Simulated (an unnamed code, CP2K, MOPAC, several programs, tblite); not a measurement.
## In3GaN4 (ordering on zincblende) from semi-empirical methods to plane-wave DFT

An ordered 8-atom cell of In3GaN4 on the zincblende lattice (Amm2), relaxed with r2SCAN in the unnamed code, was computed with several methods. Space group Amm2 (No. 38), orthorhombic; a = 3.442 Å, b = 6.898 Å, c = 9.770 Å in the conventional setting, 14.50 Å³ an atom. Ga is surrounded by 4 N at 1.97–2.04 Å; In is surrounded by 4 N at 2.12–2.20 Å; In is surrounded by 4 N at 2.11–2.16 Å; N is surrounded by 2 Ga at 2.04 Å and 2 In at 2.20 Å; N is surrounded by 1 Ga at 1.97 Å and 3 In at 2.16 Å; N is surrounded by 4 In at 2.11–2.12 Å. Simulation only: spin-unpolarised, and no claim that this is the phase found in nature.

```cif
data_structure
_symmetry_space_group_name_H-M 'Amm2'
_symmetry_Int_Tables_number 38
_cell_length_a 3.4417
_cell_length_b 6.8981
_cell_length_c 9.7703
_cell_angle_alpha 90.000
_cell_angle_beta 90.000
_cell_angle_gamma 90.000
_cell_volume 231.96
loop_
_atom_site_label
_atom_site_type_symbol
_atom_site_symmetry_multiplicity
_atom_site_Wyckoff_symbol
_atom_site_fract_x
_atom_site_fract_y
_atom_site_fract_z
_atom_site_occupancy
Ga1 Ga 2 a 0.00000 0.50000 0.49856 1
In1 In 4 e 0.50000 0.25023 0.75016 1
In2 In 2 a 0.00000 0.50000 0.99937 1
N1 N 2 b 0.50000 0.50000 0.61081 1
N2 N 4 d 0.00000 0.23439 0.88294 1
N3 N 2 b 0.50000 0.50000 0.12506 1
```

Gaps and times are for a single point on this cell; volume and bulk modulus come from each method's own relaxation or energy curve at fixed shape, which is too stiff where a cell has free coordinates or axes. Times are rough, from shared hosts (Arm Neoverse V2), and each method has its own mesh and cell size. A double dagger marks a value from a curve with shape and coordinates held. PM6 (MOPAC), PM7 (MOPAC), GFN2-xTB (tblite) treat a cluster of cells at its zone centre, which samples few k points: where these miss a band edge, the gap comes out too large for that reason alone. Gaps from k meshes are read at a limited set of points (mesh, symmetry points, PBE's band edges), so each method's own least gap may be somewhat smaller. xTB and the PM methods were fitted mostly to molecules, and can miss a solid's gap by electronvolts. Minimal bases can be far off for gaps. d marks a direct gap, i an indirect one (no mark: not told apart), a dash a value that wasn't computed or didn't pass its checks.

```csv
method,kind,gap (eV),own volume (Å³/atom),bulk modulus (GPa),atoms computed,processor time
"light PBE (260 eV, its own mesh)",light plane-wave,0,–,–,8,3.4 s
PM7 (MOPAC),semi-empirical,7.06,–,–,96,
PM6 (MOPAC),semi-empirical,6.61,–,–,96,
GFN2-xTB (tblite),tight binding,0.61,–,–,96,
PBE,semilocal,0,14.96,131‡,8,18 s
PBE/SZV (CP2K),small basis,0.01,15.58‡,123‡,8,
r2SCAN,semilocal,0.14 d,14.50,150‡,8,54 s
PBE/DZVP (CP2K),small basis,0,15.17‡,130‡,8,
```

Against r2SCAN (0.14 eV) the nearest gap at the points sampled is that of PBE/SZV (CP2K) (-0.13 eV) and the farthest that of PM7 (MOPAC) (+6.92 eV). r2SCAN is only a yardstick of convenience: semilocal gaps usually lie below measured ones, which GLLB-SC and hybrids aim to mend.

Volumes against r2SCAN's: PBE +3.2 %.

Runs without a result: GFN1-xTB (tblite) (single point).

With PBE the bands overlap or touch, or nearly. Semilocal functionals can close a real gap, so this doesn't show a metal; small gaps of other methods may in turn close between the points read or with spin-orbit coupling, and the solid may be a semimetal.

The runs are scalar-relativistic, without spin-orbit coupling.
